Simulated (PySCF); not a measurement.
# C6H7NSe: a tour of settings

Which settings matter for C6H7NSe (`C=Cc1c[se]nc1C`)?

Programs: PySCF 2.14.0, with density-fitted response routines of our own. Each step states its level of theory. These are calculated values for one molecule, in the gas phase or a continuum, unless marked as measured. Atoms count from 0, in the outputs and in this text.

### 1 The molecule as given

15 atoms, charge 0, multiplicity 1; geometry from: GFN2-xTB.

Bonds of the start (Å): C0–C1 1.33, C1–C2 1.45, C2–C3 1.37, C3–Se4 1.84, Se4–N5 1.78, N5–C6 1.30, C6–C7 1.49, C6–C2 1.44, C0–H8 1.08, C0–H9 1.08, C1–H10 1.08, C3–H11 1.07, C7–H12 1.09, C7–H13 1.09, C7–H14 1.09.

### 2 Nuclear shieldings: PBE0/pcSseg-1

What the job is given:

```
{"job": {"kind": "nmr", "xc": "PBE0", "basis": "pcSseg-1"}, "charge": 0, "multiplicity": 1}
C     -2.232908    -1.106023    -0.174699
C     -0.923208    -0.891275    -0.118213
C     -0.282442     0.408699    -0.065388
C     -0.910710     1.626076    -0.162649
Se     0.305145     2.999320    -0.036642
N      1.601358     1.792945     0.141436
C      1.133977     0.577845     0.103473
C      2.094661    -0.554746     0.245145
H     -2.635132    -2.103641    -0.209021
H     -2.951182    -0.304184    -0.185071
H     -0.249284    -1.737110    -0.102657
H     -1.960245     1.807399    -0.298886
H      3.098149    -0.158916     0.372881
H      1.837398    -1.163245     1.111116
H      2.070009    -1.185155    -0.642737
```

With the program's defaults for keys left out, this is: GIAO PBE0/pcSseg-1 NMR shielding, non-relativistic, gas phase.

Launch:

```
$ OMP_NUM_THREADS=1 python probes_run.py task.json out
```

This one command runs all jobs of the session in turn.

Output:

```text
coarse grid: 60840 points
cycle   1  E = -2688.1326080169  dE =  3.512e-01  |g| = 8.201e-01  |ddm| = 4.140e+00
cycle   2  E = -2688.0727527037  dE =  5.986e-02  |g| = 8.310e-01  |ddm| = 1.322e+00
cycle   3  E = -2688.1774309517  dE = -1.047e-01  |g| = 2.858e-01  |ddm| = 1.059e+00
cycle   4  E = -2688.1955133582  dE = -1.808e-02  |g| = 1.026e-01  |ddm| = 3.760e-01
cycle   5  E = -2688.1979036258  dE = -2.390e-03  |g| = 2.643e-02  |ddm| = 1.290e-01
cycle   6  E = -2688.1981005487  dE = -1.969e-04  |g| = 9.191e-03  |ddm| = 4.049e-02
cycle   7  E = -2688.1981191868  dE = -1.864e-05  |g| = 3.115e-03  |ddm| = 1.064e-02
cycle   8  E = -2688.1981212087  dE = -2.022e-06  |g| = 1.177e-03  |ddm| = 3.655e-03
final grid: 128920 points
cycle   9  E = -2688.1981359305  dE =  7.354e-07  |g| = 2.119e-03  |ddm| = 3.861e-03
cycle  10  E = -2688.1981326887  dE =  3.242e-06  |g| = 4.153e-03  |ddm| = 6.302e-03
cycle  11  E = -2688.1981370623  dE = -4.374e-06  |g| = 3.612e-04  |ddm| = 4.266e-03
cycle  12  E = -2688.1981370915  dE = -2.927e-08  |g| = 6.457e-05  |ddm| = 3.442e-04
cycle  13  E = -2688.1981370926  dE = -1.046e-09  |g| = 1.470e-05  |ddm| = 7.804e-05
cycle  14  E = -2688.1981370926  dE = -5.548e-11  |g| = 5.767e-06  |ddm| = 2.158e-05
converged SCF energy = -2688.1981370926

GIAO shielding tensors (ppm)
atom      isotropic    diamagn.    paramagn.     s11        s22        s33       span
  0 C       65.640     254.295    -188.655    -42.905     73.549    166.277    209.182
  1 C       52.033     251.808    -199.775    -66.991     62.349    160.741    227.732
  2 C       47.173     257.434    -210.262    -22.398     36.509    127.407    149.804
  3 C       27.167     252.175    -225.007    -77.049     16.688    141.863    218.911
  4 Se     804.270    2998.332   -2194.061    248.179   1014.924   1149.709    901.530
  5 N      -90.910     329.869    -420.778   -321.339   -137.078    185.688    507.027
  6 C       15.129     252.902    -237.773    -61.100     -0.566    107.052    168.153
  7 C      164.841     247.047     -82.205    150.571    156.615    187.339     36.768
  8 H       26.065      28.848      -2.783     24.024     24.495     29.676      5.652
  9 H       25.565      32.201      -6.636     23.058     23.516     30.120      7.062
 10 H       24.761      32.538      -7.777     21.531     22.808     29.942      8.411
 11 H       22.530      32.905     -10.374     19.251     20.257     28.083      8.831
 12 H       28.584      27.160       1.424     23.526     28.412     33.814     10.288
 13 H       29.177      29.148       0.029     24.930     27.938     34.663      9.734
 14 H       29.155      29.059       0.095     24.943     27.838     34.684      9.741
```

It took 31 s on 1 thread of Arm Neoverse V2, shared host; peak memory 0.93 GiB.

Shifts follow as δ = σ(reference) − σ, with reference shieldings (ppm) from runs at the same level and on the same kind of geometry: ¹H TMS 31.72, ¹³C TMS 186.9, ¹⁵N NH3 267.7, ⁷⁷Se Me2Se 1758. The references are single molecules in the gas phase, so shifts against H2O, NH3, PH3, H3PO4 or CFCl3 are not on the usual liquid scales and can be off by tens of ppm. Atoms listed in one row are averaged.

```tsv
atoms	environment	σ (ppm)	δ (ppm)
C6	substituted aromatic carbon next to a ring nitrogen	15.1	171.8
C3	aromatic CH next to the ring selenium	27.2	159.8
C2	substituted aromatic carbon	47.2	139.8
C1	alkene CH	52.0	134.9
C0	terminal =CH2 carbon	65.6	121.3
C7	methyl carbon on an aromatic ring	164.8	22.1
H11	hydrogen on an aromatic CH next to the ring selenium	22.53	9.19
H10	hydrogen on an alkene CH	24.76	6.96
H9	hydrogen on a terminal =CH2 carbon	25.56	6.15
H8	hydrogen on a terminal =CH2 carbon	26.07	5.65
H12, H13, H14	hydrogen on a methyl carbon on an aromatic ring	28.97	2.74
Se4	selenium bonded to C, N, in a 5-membered ring	804	954
N5	pyridine-type nitrogen of an azole	-90.9	358.6
```

The run also stored atomic charges by several schemes (e):

```tsv
atoms	Mulliken	IAO	Hirshfeld	ESP fit
C0	-0.10	-0.31	-0.10	-0.37
C1	-0.15	-0.14	-0.05	-0.18
C2	-0.23	-0.07	-0.04	0.08
C3	-0.20	-0.34	-0.09	-0.47
Se4	0.41	0.55	0.20	0.26
N5	-0.57	-0.49	-0.22	-0.48
C6	0.14	0.13	0.06	0.44
C7	-0.15	-0.44	-0.12	-0.48
```

Mayer bond orders: C0–C1 1.95, C1–C2 1.10, C2–C3 1.49, C3–Se4 1.23, Se4–N5 1.18, N5–C6 1.56, C6–C7 1.07, C6–C2 1.14.

Ring of atoms C2, C3, Se4, N5, C6: NICS(0) -11.0, NICS(1) -10.7, NICS(1)zz -23.8 ppm (means of both faces).

The fields below are evaluated on a grid from the run's orbitals.

Frontier orbitals at PBE0/pcSseg-1, with the share of their density that lies nearest to each atom:

```tsv
orbital	energy (eV)	lies on
HOMO	-6.59	Se4 29 %; C0, C2 about 18 % each; C1, C3, C6 about 8 % each
LUMO	-1.45	C3 24 %; Se4 16 %; C0, C2 about 12 % each
```

ELF in a plane through or near 13 of the atoms.

Ten even steps from ' ' (0.00) to '@' (1.00):
```
                                                        
                                                        
                                                        
                                                        
                                                        
                          --%%@@++    ==@@@@%%--        
              ..::----    %%@@@@@@....%%@@@@@@%%..      
        ++%%##++++****::  **@@@@%%====%%@@@@@@**        
      --@@@@@@@@::**==--  ..====++++##**::**::          
      --@@@@@@@@**##@@**====##@@==****==@@@@%%==        
        ..--::....++--==%%--**--**....%%@@@@@@@@..      
            ..==++####==**++==##**..  ..##@@@@**        
          --%%@@%%@@++==  --**::--%%%%--                
          --##%%@@##%%++==####..**@@@@@@++              
            ::--------++**::****++@@@@@@++              
                  ==--++**::==::  ..----                
                ..++%%##**##++..                        
                ..==##%%%%**==..                        
                    ::----::..                          
                                                        
```
The map spans 11.3 Å across and 11.0 Å up, centred on the molecule. Atoms in the plane (x, y in Å): C0 (2.4, 0.8), C1 (1.0, 0.7), C2 (0.2, -0.4), C3 (0.7, -1.7), Se4 (-0.7, -2.9), N5 (-1.9, -1.5), C6 (-1.2, -0.4), C7 (-2.0, 0.9), H8 (2.9, 1.7), H9 (3.0, -0.1), H10 (0.5, 1.7), H11 (1.7, -2.1), H12 (-3.1, 0.6).

log10 of the density (e/Å³) in the same plane.

Values, 10 rows by 14 columns:
```
-4.0 -4.0 -4.0 -4.0 -4.0 -4.0 -4.0 -4.0 -4.0 -4.0 -4.0 -4.0 -4.0 -4.0
-4.0 -4.0 -4.0 -4.0 -4.0 -4.0 -4.0 -4.0 -4.0 -4.0 -4.0 -4.0 -4.0 -4.0
-4.0 -4.0 -4.0 -3.3 -2.8 -2.7 -3.0 -2.6 -2.7 -2.8 -2.5 -2.9 -3.6 -4.0
-4.0 -3.7 -2.5 -1.7 -0.9 -0.9 -1.5 -0.6 -0.6 -1.1 -0.2 -1.0 -2.4 -4.0
-4.0 -3.0 -1.2  0.0  0.6  0.1 -1.1 -0.3  1.7  0.3  0.3 -0.9 -2.2 -3.7
-4.0 -3.4 -1.9 -1.1 -0.6  1.1  0.3  1.2 -0.1 -0.7  0.0 -0.9 -2.2 -3.8
-4.0 -4.0 -2.4 -1.1  0.4  0.5 -0.6  0.1  0.2 -0.5 -1.7 -2.4 -3.3 -4.0
-4.0 -4.0 -3.0 -1.7 -0.8  0.0  1.5  0.0 -0.4 -0.6 -1.9 -3.5 -4.0 -4.0
-4.0 -4.0 -4.0 -3.0 -1.7 -0.5 -0.1 -0.7 -1.9 -2.7 -3.5 -4.0 -4.0 -4.0
-4.0 -4.0 -4.0 -4.0 -2.8 -2.0 -1.9 -2.2 -3.1 -4.0 -4.0 -4.0 -4.0 -4.0
```
The map spans 11.3 Å across and 11.0 Å up, centred on the molecule. Atoms in the plane (x, y in Å): C0 (2.4, 0.8), C1 (1.0, 0.7), C2 (0.2, -0.4), C3 (0.7, -1.7), Se4 (-0.7, -2.9), N5 (-1.9, -1.5), C6 (-1.2, -0.4), C7 (-2.0, 0.9), H8 (2.9, 1.7), H9 (3.0, -0.1), H10 (0.5, 1.7), H11 (1.7, -2.1), H12 (-3.1, 0.6).

On the surface of density 0.002 e/bohr³ the electrostatic potential runs from -1.63 V near N5 to 1.31 V near H11.

### 3 Excited states and response: PBE0/def2-SVPD

Same as in step 2 but for these lines:

```diff
@@ -1,2 +1,2 @@
-{"job": {"kind": "nmr", "xc": "PBE0", "basis": "pcSseg-1"}, "charge": 0, "multiplicity": 1}
+{"job": {"kind": "uv", "xc": "PBE0", "basis": "def2-SVPD", "nstates": 6, "ntriplets": 2}, "charge": 0, "multiplicity": 1}
 C     -2.232908    -1.106023    -0.174699
```

Method: TDDFT PBE0/def2-SVPD, vertical, gas phase, core orbitals frozen in the response.

Output:

```text
coarse grid: 60840 points
cycle   1  E = -2687.9576626337  dE =  3.923e-01  |g| = 4.400e-01  |ddm| = 9.196e+00
cycle   2  E = -2687.9102147639  dE =  4.745e-02  |g| = 6.185e-01  |ddm| = 2.386e+00
cycle   3  E = -2688.0008746667  dE = -9.066e-02  |g| = 1.488e-01  |ddm| = 1.587e+00
cycle   4  E = -2688.0059257539  dE = -5.051e-03  |g| = 4.891e-02  |ddm| = 3.902e-01
cycle   5  E = -2688.0064924322  dE = -5.667e-04  |g| = 1.941e-02  |ddm| = 1.484e-01
cycle   6  E = -2688.0065979993  dE = -1.056e-04  |g| = 5.824e-03  |ddm| = 5.057e-02
cycle   7  E = -2688.0066050437  dE = -7.044e-06  |g| = 2.109e-03  |ddm| = 1.751e-02
final grid: 128920 points
cycle   8  E = -2688.0066100647  dE =  2.936e-06  |g| = 4.003e-03  |ddm| = 1.878e-02
cycle   9  E = -2688.0065970957  dE =  1.297e-05  |g| = 8.087e-03  |ddm| = 2.755e-02
cycle  10  E = -2688.0066142155  dE = -1.712e-05  |g| = 4.562e-04  |ddm| = 1.857e-02
cycle  11  E = -2688.0066142633  dE = -4.782e-08  |g| = 1.016e-04  |ddm| = 1.008e-03
cycle  12  E = -2688.0066142659  dE = -2.593e-09  |g| = 2.168e-05  |ddm| = 2.388e-04
cycle  13  E = -2688.0066142660  dE = -9.004e-11  |g| = 8.013e-06  |ddm| = 7.247e-05
converged SCF energy = -2688.0066142660

Static polarisability (au): isotropic 105.371, principal 64.689 109.979 141.445

Singlet excitations
state   eV       nm        f      main configurations
  1   4.4718    277.3   0.24947   H->L 0.94
  2   4.9055    252.7   0.00003   H->L+1 0.92
  3   5.0645    244.8   0.00042   H-2->L 0.92
  4   5.2006    238.4   0.00091   H-1->L 0.92
  5   5.6345    220.0   0.00105   H-1->L+1 0.93
  6   5.7121    217.1   0.16352   H->L+2 0.89

Triplet excitations (Tamm-Dancoff, eV): 2.9165 3.7677
```

It took 44 s on 1 thread of Arm Neoverse V2, shared host; peak memory 1 GiB.

Frontier orbitals and where they lie:

```tsv
orbital	eV	atoms
HOMO−3	-9.08	C1 26 %, C0 18 %, N5 16 %
HOMO−2	-8.00	N5 62 %, Se4 11 %, C6 9 %
HOMO−1	-7.44	C3 25 %, Se4 22 %, N5 20 %
HOMO	-6.59	Se4 27 %, C0 18 %, C2 15 %
LUMO	-1.51	C3 24 %, Se4 18 %, C0 14 %
LUMO+1	-0.36	Se4 70 %, N5 13 %, C3 9 %
LUMO+2	-0.07	C6 23 %, N5 22 %, C0 15 %
```

With each of the 6 states as a Gaussian band of 0.4 eV half-width at 1/e, the curve within the window shown has maxima at 277 nm (ε 10,000), 217 nm (ε 6,700) L/(mol cm). Beyond the last state computed it falls off for lack of states. The curve at chosen wavelengths:

nm, ε (L/mol/cm) and a bar:
```
      206       3791 #########
      211       5701 ###############
      215       6569 ##################
      220       6406 ##################
      224       5447 ##############
      229       3836 #########
      233       2670 #####
      238       1742 ##
      242       1533 #
      247       1966 ###
      251       2834 ######
      256       4438 ###########
      260       5959 ################
      265       7832 ######################
      269       9050 ###########################
      274       9954 ##############################
      278      10089 ##############################
      283       9558 ############################
      287       8691 #########################
      292       7278 #####################
      296       6052 ################
      301       4579 ###########
      305       3537 ########
      310       2463 ####
      314       1791 ##
      319       1165
```

Leading natural transition orbitals of singlet state 1: the hole lies on Se4 34 %; C0, C2 about 17 % each; C6 10 %; the particle on C3 23 %; Se4 18 %; C0, C2 about 10 % each.

Further results of this job:

```tsv
property	computed
dipole moment (D)	1.94
polarisability (Å³)	15.61
HOMO–LUMO gap (eV)	5.08
−ε(HOMO) (eV)	6.59
```

(Part 1 of 2 ends here.)
